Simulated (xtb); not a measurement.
# GFN2-xTB run of C2H11GeNSi (SMILES NC[CH]([SiH3])[GeH3])

Aim: the vertical ionisation energy of C2H11GeNSi at GFN2-xTB, from 2 runs. 

The results are computed with xtb 6.7.1.

18 further runs of the same task are left out: 18 set aside as unsound or not needed.

## (1) The structure to begin with

C2H11GeNSi: 16 atoms, total charge 0, spin state singlet. As SMILES, `NC[CH]([SiH3])[GeH3]`. Geometry: a GFN2-xTB relaxation, a rough one for these elements and not checked as a minimum. This is one conformer, not always the lowest.

Bond lengths: N1–C2 1.456 Å, C2–C3 1.520 Å, C3–Si4 1.896 Å, C3–Ge5 1.987 Å, N1–H6 1.015 Å, N1–H7 1.016 Å, C2–H8 1.093 Å, C2–H9 1.102 Å, C3–H10 1.094 Å, Si4–H11 1.463 Å, Si4–H12 1.465 Å, Si4–H13 1.468 Å, Ge5–H14 1.511 Å, Ge5–H15 1.496 Å, Ge5–H16 1.491 Å. Some angles: N1–C2–C3 107.4°, C2–C3–Si4 113.1°, C2–C3–Ge5 105.2°, Si4–C3–Ge5 113.6°, N1–C2–H8 107.1°, N1–C2–H9 113.5°, C3–C2–H8 109.5°, C3–C2–H9 111.5°, C2–N1–H6 111.4°, C2–N1–H7 109.5°.

## (2) Energy and forces at GFN2-xTB

Input file coord:

```
$coord
     -1.066825986396      2.998711900862      2.190249270225  n
      0.738618353071      0.927024047696      2.068909955763  c
      0.848997256011      0.042481043282     -0.661819883366  c
      2.292407864522     -3.217409905265     -1.024004792412  si
     -2.683429994230      0.272933144180     -1.912742988824  ge
     -1.454427711818      3.483540035396      4.004991062226  h
     -0.328264325109      4.544602357113      1.325642876425  h
      0.000491328792     -0.593374003132      3.257056359360  h
      2.627399614635      1.430806135260      2.784095704889  h
      1.977844053817      1.388060530321     -1.753892610788  h
      2.489336223970     -3.835633806937     -3.711705567684  h
      0.725503653766     -5.081190090200      0.292510706831  h
      4.823582624891     -3.196188280886      0.111871786578  h
     -2.965717282726     -1.230457371528     -4.322710715559  h
     -3.507936399665      2.895948594205     -2.569630687005  h
     -4.517579273530     -0.829873227629     -0.078820476658  h
$end
```

On the command line:

```console
$ xtb coord -u 0 --grad -P 1 | tee out.txt
```

Standard output:

```text
* xtb version 6.7.1
[...]
          :  # basis functions                  43          :
[...]
          :  # electrons                        32          :
[...]
          :  Hamiltonian                  GFN2-xTB          :
[...]
          :  net charge                          0          :
          :  unpaired electrons                  0          :
[...]
   *** convergence criteria satisfied after 12 iterations ***
[...]
         ::                     SUMMARY                     ::
         :::::::::::::::::::::::::::::::::::::::::::::::::::::
         :: total energy             -16.438084678957 Eh    ::
         :: gradient norm              0.000798758362 Eh/a0 ::
         :: HOMO-LUMO gap              5.520888805168 eV    ::
         ::.................................................::
         :: SCC energy               -16.612411406313 Eh    ::
         :: -> isotropic ES            0.019703200718 Eh    ::
         :: -> anisotropic ES          0.006424778810 Eh    ::
         :: -> anisotropic XC          0.010378602301 Eh    ::
         :: -> dispersion             -0.011625700004 Eh    ::
         :: repulsion energy           0.174326727356 Eh    ::
         :: add. restraining           0.000000000000 Eh    ::
         :: total charge               0.000000000000 e     ::
         :::::::::::::::::::::::::::::::::::::::::::::::::::::
[...]
        16        2.0000           -0.3831295             -10.4255 (HOMO)
        17                         -0.1802406              -4.9046 (LUMO)
[...]
     #   Z          covCN         q      C6AA      α(0)
     1   7          2.687    -0.305    27.850     7.838
     2   6          3.807     0.029    20.083     6.380
     3   6          3.665    -0.167    24.050     7.034
     4  14          3.705     0.452    98.325    18.989
     5  32          3.873     0.099   169.644    23.374
     6   1          0.860     0.142     1.460     1.893
     7   1          0.860     0.147     1.424     1.869
     8   1          0.924     0.016     2.794     2.614
     9   1          0.923    -0.010     3.245     2.817
    10   1          0.924     0.004     2.987     2.703
    11   1          0.918    -0.096     5.419     3.641
    12   1          0.918    -0.096     5.428     3.644
    13   1          0.917    -0.109     5.874     3.791
    14   1          0.935    -0.055     4.201     3.205
[...]
molecular dipole:
                 x           y           z       tot (Debye)
 q only:        0.242       0.046       0.238
   full:        0.695       0.470       0.685       2.754
molecular quadrupole (traceless):
[...]
          | TOTAL ENERGY              -16.438084678957 Eh   |
          | GRADIENT NORM               0.000798758362 Eh/α |
          | HOMO-LUMO GAP               5.520888805168 eV   |
           -------------------------------------------------
[...]
```

Standard error:

```text
normal termination of xtb
```

It took 0.038 s on 1 thread of Arm Neoverse N1, shared host.

## (3) The doublet cation

Input file xtb.inp:

```
$chrg 1
$spin 1
$end
```

Input file mol.xyz:

```xyz
16

N     -0.56454     1.58685     1.15903
C      0.39086     0.49056     1.09482
C      0.44927     0.02248    -0.35022
Si     1.21309    -1.70258    -0.54188
Ge    -1.42001     0.14443    -1.01218
H     -0.76965     1.84341     2.11935
H     -0.17371     2.40490     0.70150
H      0.00026    -0.31400     1.72356
H      1.39036     0.75715     1.47328
H      1.04663     0.73453    -0.92812
H      1.31730    -2.02973    -1.96415
H      0.38392    -2.68885     0.15479
H      2.55253    -1.69135     0.05920
H     -1.56939    -0.65113    -2.28748
H     -1.85632     1.53247    -1.35979
H     -2.39060    -0.43915    -0.04171
```

On the command line:

```console
$ xtb mol.xyz --grad --gfn 2 -I xtb.inp --json --parallel 1 | tee xtb.out
```

Standard output (excerpt; [...] marks lines left out):

```text
* xtb version 6.7.1
[...]
          :  # basis functions                  43          :
[...]
          :  # electrons                        31          :
[...]
          :  Hamiltonian                  GFN2-xTB          :
[...]
          :  net charge                          1          :
          :  unpaired electrons                  1          :
[...]
   *** convergence criteria satisfied after 25 iterations ***
[...]
         ::                     SUMMARY                     ::
         :::::::::::::::::::::::::::::::::::::::::::::::::::::
         :: total energy             -15.954854508918 Eh    ::
         :: gradient norm              0.052292982915 Eh/a0 ::
         :: HOMO-LUMO gap              6.067535767351 eV    ::
         ::.................................................::
         :: SCC energy               -16.129181236280 Eh    ::
         :: -> isotropic ES            0.092572078080 Eh    ::
         :: -> anisotropic ES         -0.002892426548 Eh    ::
         :: -> anisotropic XC          0.008281631393 Eh    ::
         :: -> dispersion             -0.009633874652 Eh    ::
         :: repulsion energy           0.174326727361 Eh    ::
         :: add. restraining           0.000000000000 Eh    ::
         :: total charge               1.000000000077 e     ::
         :::::::::::::::::::::::::::::::::::::::::::::::::::::
[...]
        16        1.3194           -0.5785137             -15.7422 (HOMO)
        17                         -0.3555359              -9.6746 (LUMO)
[...]
molecular dipole:
                 x           y           z       tot (Debye)
 q only:        0.219       0.039       0.078
   full:        0.619       0.532       0.386       2.294
molecular quadrupole (traceless):
[...]
          | TOTAL ENERGY              -15.954854508918 Eh   |
          | GRADIENT NORM               0.052292982915 Eh/α |
          | HOMO-LUMO GAP               6.067535767351 eV   |
           -------------------------------------------------
[...]
```

Standard error:

```text
normal termination of xtb
```

It took 0.046 s on 1 thread of Arm Neoverse N1, shared host.

## (4) Summary of results

Level: GFN2-xTB.

```
                                          quantity          value
                  singlet C2H11GeNSi: total energy   -16.43808 Eh
                 singlet C2H11GeNSi: dipole moment         2.75 D
                   singlet C2H11GeNSi: HOMO energy      -10.43 eV
                   singlet C2H11GeNSi: LUMO energy       -4.90 eV
                 singlet C2H11GeNSi: HOMO–LUMO gap        5.52 eV
             singlet C2H11GeNSi: dispersion energy  -30.52 kJ/mol
      singlet C2H11GeNSi: largest force on an atom     0.020 eV/Å
singlet C2H11GeNSi: mean polarisability (D4 model)     95.7 bohr³
                      doublet cation: total energy   -15.95485 Eh
       doublet cation: HOMO energy (partly filled)      -15.74 eV
                       doublet cation: LUMO energy       -9.67 eV
                 doublet cation: dispersion energy  -25.29 kJ/mol
          doublet cation: largest force on an atom     1.418 eV/Å
    doublet cation: mean polarisability (D4 model)     88.9 bohr³
vertical ionisation energy (to the doublet cation)      13.149 eV
```

The vertical ionisation energy comes to 13.15 eV (1269 kJ/mol). No empirical shift is applied, and without it xTB methods put this difference several eV too high. Mulliken charges (doublet cation) run from -0.22 on N1 to +0.49 on Si4.
